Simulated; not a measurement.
# Ge3PN: lattice vibrations and screening, part 2 of 2

The task, for Ge3PN: relax the cell, tighten the relaxation for response calculations, get the zone-centre modes and read the electric field gradients at the nuclei.

DFT PBE, scalar-relativistic, plane waves, PAW. The steps go on from the part before. The cell was made up by rule, so the compound may not exist in this form.

## (4) Relaxing cell and atoms

Contents of input.yaml:

```yaml
crystal:
  lattice:
    - [4.402213148, 0.0, 0.0]
    - [0.0, 4.402213148, 0.0]
    - [0.0, 0.0, 4.402213148]
  atoms:
    - { symbol: Ge, position: [0.0, 0.5, 0.5] }
    - { symbol: Ge, position: [0.5, 0.0, 0.5] }
    - { symbol: Ge, position: [0.5, 0.5, 0.0] }
    - { symbol: P, position: [0.0, 0.0, 0.0] }
    - { symbol: "N", position: [0.5, 0.5, 0.5] }
basis:
  ecutwfc: 420
kpoints:
  mp_grid: { grid: [8, 8, 8] }
hamiltonian:
  xc: pbe
scf:
  occupations: { method: gaussian, width: 0.1 }
output:
  forces: true
  stress: true
  eigenvalues: true
relax:
  adjacent_minimum: "off"
  f_tol: 0.005
  max_steps: 80
  cell: { stress_tol: 0.05 }
```

What it wrote (excerpt; [...] marks lines left out):

```text
Warning: RAYON_NUM_THREADS=1 ignored (pool sized by the plan → 1); use --threads N
[...]
Pseudopotentials: kind: paw
Pseudopotential: Ge, paw, valence charge 14, recommended cutoff 420 eV (normal), Ge.paw
Pseudopotential: P, paw, valence charge 5, recommended cutoff 420 eV (normal), P.paw
Pseudopotential: N, paw, valence charge 5, recommended cutoff 420 eV (normal), N.paw
Functional definition: PBE
[...]
Crystal: 5 atoms, lattice volume = 85.313 Å³
Basis set: ecut = 420 eV, 1743 PW (Γ), exchange–correlation on 60×60×60 points (8 copies of the dense FFT grid, shifted against one another)
Bands: 32, of which v1, the nominal top of the filled ones, is band 26 counted from 1 (25 counted from 0)
Symmetry: 48 space group operations
Space group: Pm-3m (ITA 221), of the structure as read, at distance tolerance 4.4e-5 Å
k-points: 35 of 512
[...]
  atom   5  N     -0.00000000     0.00000000     0.00000000
[...]
--- Stress (GPa, compression-positive) ---
        0.031638       0.000000      -0.000000
       -0.000000       0.031638       0.000000
        0.000000       0.000000       0.031638
  P = ⅓ Tr σ = 0.0316 GPa (0.316 kbar)
--- Band table (eV; the first three rows and the last of 35) ---
[...]
--- Relaxed structure (2 steps of the walk, 2 accepted, 1 SCFs on fresh bases) ---
  F+E_penalty+E_count = -14020.94015011 eV   max|allowed force component| = 9.151e-30 eV/Å   (the final SCF, on the basis selected at the relaxed cell)
  cell:  # Å, volume = 85.6466 Å³
    - [4.407950946660207, -3.485732581638356e-35, 0.0]
    - [-3.485732581638356e-35, 4.407950946660207, 0.0]
    - [0.0, 0.0, 4.407950946660207]
  atoms:
    - { symbol: Ge, position: [-8.658681940464747e-37, 0.5, 0.5] }
    - { symbol: Ge, position: [0.5, -1.1449967566009303e-36, 0.5] }
    - { symbol: Ge, position: [0.5, 0.5, 2.7343206127783396e-37] }
    - { symbol: P, position: [9.57012214472419e-37, 6.90700779790362e-38, -5.2407811744918175e-37] }
    - { symbol: N, position: [0.5, 0.5, 0.5] }
```

Wall time 19 s (1 thread of an x86-64 CPU, shared host); peak memory 0.45 GiB.

Step by step:

| step | E - E(step 1) (eV/cell) | largest force component (eV/Å) | pressure (GPa) | volume (Å³) |
| --- | --- | --- | --- | --- |
| 1 | 0.0000 | 0.0000 | 0.33 | 85.31 |
| 2 | -0.0001 | 0.0000 | 0.03 | 85.65 |
| 3 | -0.0004 | 0.0000 | 0.03 | 85.65 |

Step 1 is the start. Step 3 repeats the geometry before it on a plane-wave basis chosen anew for that cell, so its energy need not be comparable with the rows above.

|  | before | after | change |
| --- | --- | --- | --- |
| a (Å) | 4.402 | 4.408 | +0.1 % |
| b (Å) | 4.402 | 4.408 | +0.1 % |
| c (Å) | 4.402 | 4.408 | +0.1 % |
| volume (Å³/atom) | 17.06 | 17.13 | +0.4 % |
| shortest distance (Å) | 2.201 | 2.204 | +0.1 % |
| space group (0.01 Å) | Pm-3m | Pm-3m | same |

Forces and stress were held to the start's 48 operations: a distortion of lower symmetry was not tested.

The cell was built by a swap of Ca by Ge in Ca3PN; it need not be the stable form of this composition.

## (5) Tight relaxation for the response runs, with the smearing for a metal

Response runs need a geometry at rest under their own mesh and occupations; hence this stricter relaxation.

Contents of input.yaml:

```yaml
crystal:
  lattice:
    - [4.4079509467, 0.0, 0.0]
    - [0.0, 4.4079509467, 0.0]
    - [0.0, 0.0, 4.4079509467]
  atoms:
    - { symbol: Ge, position: [0.0, 0.5, 0.5] }
    - { symbol: Ge, position: [0.5, 0.0, 0.5] }
    - { symbol: Ge, position: [0.5, 0.5, 0.0] }
    - { symbol: P, position: [0.0, 0.0, 0.0] }
    - { symbol: "N", position: [0.5, 0.5, 0.5] }
basis:
  ecutwfc: 420
kpoints:
  mp_grid: { grid: [8, 8, 8] }
hamiltonian:
  xc: pbe
scf:
  occupations: { method: fermi_dirac, width: 0.15 }
output:
  forces: true
  stress: true
  eigenvalues: true
relax:
  adjacent_minimum: "off"
  f_tol: 0.001
  max_steps: 60
  cell: { stress_tol: 0.01 }
```

What it wrote (excerpt; [...] marks lines left out):

```text
Warning: RAYON_NUM_THREADS=1 ignored (pool sized by the plan → 1); use --threads N
band count auto-derived: 33 (N_el = 52.0; filled up to band 26; 32 by the electrons, moments and atoms)
[...]
[... 5 set-up lines as earlier in the session ...]
[...]
Crystal: 5 atoms, lattice volume = 85.647 Å³
Basis set: ecut = 420 eV, 1743 PW (Γ), exchange–correlation on 60×60×60 points (8 copies of the dense FFT grid, shifted against one another)
Bands: 33, of which v1, the nominal top of the filled ones, is band 26 counted from 1 (25 counted from 0)
[... 1 set-up line as earlier in the session ...]
[...]
--- Stress (GPa, compression-positive) ---
       -0.001384       0.000000      -0.000000
        0.000000      -0.001384      -0.000000
       -0.000000       0.000000      -0.001384
  P = ⅓ Tr σ = -0.0014 GPa (-0.014 kbar)
--- Band table (eV; the first three rows and the last of 35) ---
[...]
--- Relaxed structure (3 steps of the walk, 3 accepted, 1 SCFs on fresh bases) ---
  F+E_penalty+E_count = -14021.00536507 eV   max|allowed force component| = 1.217e-29 eV/Å   (the final SCF, on the basis selected at the relaxed cell)
  cell:  # Å, volume = 85.5141 Å³
    - [4.405676791853383, 1.1555579666323413e-33, 6.419766481290786e-35]
    - [1.1555579666323413e-33, 4.405676791853383, -5.617295671129437e-35]
    - [6.419766481290786e-35, -6.419766481290786e-35, 4.405676791853383]
  atoms:
    - { symbol: Ge, position: [-6.542449110324896e-38, 0.5, 0.5] }
    - { symbol: Ge, position: [0.5, 9.244765030242887e-39, 0.5] }
    - { symbol: Ge, position: [0.5, 0.5, 3.555678862482506e-39] }
    - { symbol: P, position: [1.052480944138493e-37, -2.631202359044405e-38, 2.1334073179039184e-38] }
    - { symbol: N, position: [0.5, 0.5, 0.5] }
```

Wall time 26 s (1 thread of an x86-64 CPU, shared host); peak memory 0.45 GiB.

The steps of the relaxation:

```csv
step,energy from step 1 (eV/cell),largest force component (eV/Å),pressure (GPa),volume (Å³)
1,0.0000,0.0000,-0.11,85.65
2,-0.0001,0.0000,-0.01,85.53
3,-0.0001,0.0000,0.00,85.51
4,0.0000,0.0000,0.00,85.51
```

Step 1 is the start. Step 4 repeats the geometry before it on a plane-wave basis chosen anew for that cell, so its energy need not be comparable with the rows above.

|  | before | after | change |
| --- | --- | --- | --- |
| a (Å) | 4.408 | 4.406 | -0.1 % |
| b (Å) | 4.408 | 4.406 | -0.1 % |
| c (Å) | 4.408 | 4.406 | -0.1 % |
| volume (Å³/atom) | 17.13 | 17.10 | -0.2 % |
| shortest distance (Å) | 2.204 | 2.203 | -0.1 % |
| space group (0.01 Å) | Pm-3m | Pm-3m | same |

The run keeps the 48 symmetry operations of the start, so it could not have lowered the symmetry.

## (6) Zone-centre modes

Edit input.yaml of step 5 so:

```diff
@@ -2,5 +2,5 @@
   lattice:
-    - [4.4079509467, 0.0, 0.0]
-    - [0.0, 4.4079509467, 0.0]
-    - [0.0, 0.0, 4.4079509467]
+    - [4.4056767919, 0.0, 0.0]
+    - [0.0, 4.4056767919, 0.0]
+    - [0.0, 0.0, 4.4056767919]
   atoms:
@@ -20,9 +20,5 @@
 output:
-  forces: true
-  stress: true
   eigenvalues: true
-relax:
-  adjacent_minimum: "off"
-  f_tol: 0.001
-  max_steps: 60
-  cell: { stress_tol: 0.01 }
+phonons:
+  method: dfpt
+  eigenvectors: true
```

What it wrote (excerpt; [...] marks lines left out):

```text
Warning: RAYON_NUM_THREADS=1 ignored (pool sized by the plan → 1); use --threads N
band count auto-derived: 33 (N_el = 52.0; filled up to band 26; 32 by the electrons, moments and atoms)
zone centre: on kpoints.mp_grid the ground state, and the responses unless they are solved on pairs of k-points, stand on 125 of the mesh's 512 k-points, reduced under 8 symmetry operations, with k and −k counted as one. Each operation leaves every solved displacement unchanged or reverses it
[...]
[... 5 set-up lines as earlier in the session ...]
[...]
Crystal: 5 atoms, lattice volume = 85.514 Å³
[...]
SCF iter  10: F=-14021.005365 eV  HF=-14021.005365 eV  |F-HF|=1.82e-12  |Δ(HF+E_count)|=  1.56e-10  Δρ=5.67e-8  dr2=2.24e-12  ethr=1.00e-12  ⟨swp⟩=7.5  Hψ=18646  notcnv=0
[...]
SCF converged after 10 iterations
Free energy (F): -14021.005365 eV
[...]
E sigma→0 (E₀):  -14020.933993 eV
Entropy (-TS):   -0.142743 eV (-28.549 meV/atom)
Fermi energy:    9.596582 eV
[...]
--- Band table (eV; the first three rows and the last of 125) ---
[...]
--- Phonons (Γ-DFPT): 4 representative perturbations + reference, on 125 of 512 k-points (Σ response iterations 15) ---
  k mesh reduced under 8 symmetry operations, with k and −k counted as one. Each operation leaves every solved displacement unchanged or reverses it
  ASR residual: 6.415e-5 → 0.000e0 eV/Å²; symmetrization residual: 2.910e-6 eV/Å²
  ASR residual per site (eV/Å²): 9.82e-6 9.82e-6 9.82e-6 3.61e-5 6.41e-5
  Γ frequencies (cm⁻¹): -294.28 -294.28 -294.28 -129.46 -129.46 -129.46 -47.28 -47.28 -47.28 0.00 0.00 0.00 124.53 124.53 124.53
  non-analytic LO–TO correction: not included (Born effective charges unavailable; polar crystals: no LO–TO splitting at Γ)
```

Run time: 2.7 min. Hardware: 1 thread of an x86-64 CPU, shared host; peak memory 1.5 GiB.

The optical modes at Γ, the three translations left out (i: imaginary):

```
cm⁻¹    meV  modes
294i  36.5i      3
129i  16.1i      3
 47i   5.9i      3
 125   15.4      3
```

Displacements in the most unstable mode (294i cm⁻¹), eigenvector over the root of the mass, scaled so that the longest move is 1. It is one member of a degenerate level, so its direction within the level is arbitrary.

| atom | x | y | z |
| --- | --- | --- | --- |
| Ge1 | 0.00 | -0.03 | 0.00 |
| Ge2 | 0.00 | -0.12 | 0.00 |
| Ge3 | 0.00 | -0.03 | 0.02 |
| P4 | 0.00 | -0.05 | 0.01 |
| N5 | 0.00 | 0.99 | -0.15 |

Displacements in the highest mode (125 cm⁻¹), eigenvector over the root of the mass, scaled so that the longest move is 1. It is one member of a degenerate level, so its direction within the level is arbitrary.

| atom | x | y | z |
| --- | --- | --- | --- |
| Ge1 | 0.00 | 0.48 | 0.09 |
| Ge2 | 0.00 | -1.00 | 0.09 |
| Ge3 | 0.00 | 0.48 | -0.19 |
| P4 | 0.00 | 0.29 | 0.06 |
| N5 | 0.00 | -0.46 | -0.09 |

## (7) Field gradients

Edit input.yaml of step 6 so:

```diff
@@ -20,5 +20,11 @@
 output:
+  forces: true
+  stress: true
   eigenvalues: true
-phonons:
-  method: dfpt
-  eigenvectors: true
+  efg: {}
+checkpoint:
+  read: start.run
+  write: ck
+  compress: false
+  write_wavefunctions: false
+  write_every: 100000
```

What it wrote (excerpt; [...] marks lines left out):

```text
Warning: RAYON_NUM_THREADS=1 ignored (pool sized by the plan → 1); use --threads N
band count auto-derived: 33 (N_el = 52.0; filled up to band 26; 32 by the electrons, moments and atoms)
[...]
[... 5 set-up lines as earlier in the session ...]
[...]
Crystal: 5 atoms, lattice volume = 85.514 Å³
Basis set: ecut = 420 eV, 1743 PW (Γ), exchange–correlation on 60×60×60 points (8 copies of the dense FFT grid, shifted against one another)
Bands: 33, of which v1, the nominal top of the filled ones, is band 26 counted from 1 (25 counted from 0)
[... 1 set-up line as earlier in the session ...]
[...]
  atom   4  P      0.00000000    -0.00000000     0.00000000
  atom   5  N      0.00000000     0.00000000     0.00000000
[...]
--- Stress (GPa, compression-positive) ---
       -0.001383       0.000000       0.000000
       -0.000000      -0.001383       0.000000
        0.000000      -0.000000      -0.001383
  P = ⅓ Tr σ = -0.0014 GPa (-0.014 kbar)
--- PAW observables at the nuclei: V_zz in 10²¹ V/m², potentials from the cell's mean, atoms counted from 1 ---
  atom   1  Ge V_zz =    -6.171286   η = 0.0000   by run symmetry: allowed
            electrostatic potential = -4322.343719 V   contact ρ = none
  atom   2  Ge V_zz =    -6.171286   η = 0.0000   by run symmetry: allowed
            electrostatic potential = -4322.343719 V   contact ρ = none
  atom   3  Ge V_zz =    -6.171286   η = 0.0000   by run symmetry: allowed
            electrostatic potential = -4322.343719 V   contact ρ = none
[...]
            electrostatic potential = -1495.632417 V   contact ρ = none
[...]
            electrostatic potential = -516.303941 V   contact ρ = none
--- Band table (eV; the first three rows and the last of 35) ---
[...]
```

Wall time 6.8 s (1 thread of an x86-64 CPU, shared host); peak memory 0.48 GiB.

Field gradients at the distinct sites:

```
atom  V_zz (10²¹ V/m²)                 η
 Ge1             -6.17              0.00
  P4             0.000  zero by symmetry
  N5             0.000  zero by symmetry
```

## (8) Outcome

The summary covers parts 1 to 2. Changes of volume or cell count from the first structure of part 1.

| quantity | value |
| --- | --- |
| relaxed cell | a = 4.406 Å, b = 4.406 Å, c = 4.406 Å, α = 90.00°, β = 90.00°, γ = 90.00° |
| space group (0.01 Å) | Pm-3m (No. 221) |
| volume | 17.10 Å³/atom |
| formation energy (elements from runs with the same settings, not shown) | +0.74 eV/atom |
| optical modes at Γ | 294i to 125 cm⁻¹ |
| largest V_zz, in size | 6.17 ×10²¹ V/m² at Ge |

What this shows: The volume changed by +52 %, so the start was far from this level's equilibrium or the structure changed its character. The structure is unstable at the zone centre: 9 of 12 optical modes are imaginary (lowest 294i cm⁻¹). Ge1 feels the strongest gradient, -6.17 ×10²¹ V/m². η is zero at all sites: each lies on an axis of threefold or higher symmetry, or has no gradient. In a metal such response values depend on mesh and smearing, which were not converged here.
